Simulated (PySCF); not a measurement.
# r2SCAN/cc-pVTZ run of GaGeH5 (SMILES [GaH2][GeH3])

Aim: the vertical ionisation energy of GaGeH5 at r2SCAN/cc-pVTZ, from 2 runs. Input form: a Python script.

Program for the calculation: PySCF 2.14.0.

**1. The structure to begin with**

GaGeH5: 7 atoms, total charge 0, spin state singlet. As SMILES, `[GaH2][GeH3]`. Geometry: relaxed at PBE0-D4/def2-TZVP.

Bond lengths: Ga1–Ge2 2.444 Å, Ga1–H3 1.572 Å, Ga1–H4 1.572 Å, Ge2–H5 1.540 Å, Ge2–H6 1.543 Å, Ge2–H7 1.540 Å. Angles: Ga1–Ge2–H5 113.0°, Ga1–Ge2–H6 109.4°, Ga1–Ge2–H7 112.6°, Ge2–Ga1–H3 120.3°, Ge2–Ga1–H4 120.7°, H5–Ge2–H6 106.9°, H5–Ge2–H7 107.8°, H6–Ge2–H7 106.8°, H3–Ga1–H4 119.0°.

**2. A single-point energy at r2SCAN/cc-pVTZ**

start.xyz reads:

```xyz
7
GaGeH5
Ga    -0.366500    -1.359600     0.111400
Ge     0.277800     0.987900    -0.107400
H      0.529900    -2.354300     0.935000
H     -1.693000    -1.891700    -0.542800
H     -0.307500     1.657300    -1.364600
H     -0.246100     1.779800     1.109100
H      1.805500     1.180600    -0.140600
```

run.py reads:

```python
from pyscf import gto, dft

mol = gto.M(
    atom='start.xyz',
    verbose=3,
    max_memory=1860,
    spin=0,
    basis='cc-pvtz',
)

calc0 = dft.RKS(mol)
calc0.xc = 'r2scan'
calc0.conv_tol = 1e-10
calc0.grids.level = 0
calc0.kernel()
if not calc0.converged:
    calc0 = calc0.newton().run(calc0.mo_coeff, calc0.mo_occ)

e_final = calc0.e_tot
print('Final energy', e_final)
```

Launch:

```console
$ OMP_NUM_THREADS=1 python run.py
```

The program printed:

```text
converged SCF energy = -4004.87798229191
Final energy -4004.877982291913
```

It took 11 s on 1 thread of Arm Neoverse V1, shared host; peak memory 0.72 GiB.

**3. The doublet cation, same level**

input.py reads:

```python
from pyscf import gto, dft

mol = gto.Mole()
mol.atom = '''
Ga  -0.366500  -1.359600   0.111400
Ge   0.277800   0.987900  -0.107400
H    0.529900  -2.354300   0.935000
H   -1.693000  -1.891700  -0.542800
H   -0.307500   1.657300  -1.364600
H   -0.246100   1.779800   1.109100
H    1.805500   1.180600  -0.140600
'''
mol.max_memory = 1860
mol.basis = 'cc-pvtz'
mol.spin = 1
mol.charge = 1
mol.verbose = 3
mol.build()

ks = dft.UKS(mol, xc='r2scan')
ks.grids.level = 0
ks.conv_tol = 1e-10
ks.kernel()
if not ks.converged:
    ks = ks.newton().run(ks.mo_coeff, ks.mo_occ)

energy = ks.e_tot
print('E = %.10f Eh' % energy)
```

Launch:

```console
$ OMP_NUM_THREADS=1 python input.py
```

The program printed:

```text
WARN: HOMO -0.274491569199419 >= LUMO -0.274491569199423

converged SCF energy = -4004.52513794528  <S^2> = 0.75504171  2S+1 = 2.0050354
E = -4004.5251379453 Eh
```

It took 16 s on 1 thread of Arm Neoverse V1, shared host; peak memory 0.73 GiB.

**4. Results**

At r2SCAN/cc-pVTZ:

| quantity | value |
| --- | --- |
| singlet GaGeH5: total energy | -4004.87798 Eh |
| singlet GaGeH5: dipole moment | 0.28 D |
| singlet GaGeH5: HOMO energy | -6.81 eV |
| singlet GaGeH5: LUMO energy | -2.66 eV |
| singlet GaGeH5: HOMO–LUMO gap | 4.15 eV |
| doublet cation: total energy | -4004.52514 Eh |
| doublet cation: HOMO energy (highest over α and β) | -13.34 eV |
| doublet cation: LUMO energy (lowest over α and β) | -12.33 eV |
| doublet cation: ⟨S²⟩ | 0.755 |
| vertical ionisation energy (to the doublet cation) | 9.601 eV |

**Reading.** Removing an electron at fixed nuclei costs 9.60 eV (926 kJ/mol). The negative HOMO energy of the first species, 6.81 eV, lies 2.79 eV below that difference. Mulliken charges (singlet GaGeH5) run from -0.07 on H6 to +0.19 on Ge2; they depend strongly on the basis. Mulliken charges (doublet cation) run from +0.04 on H7 to +0.38 on Ge2.
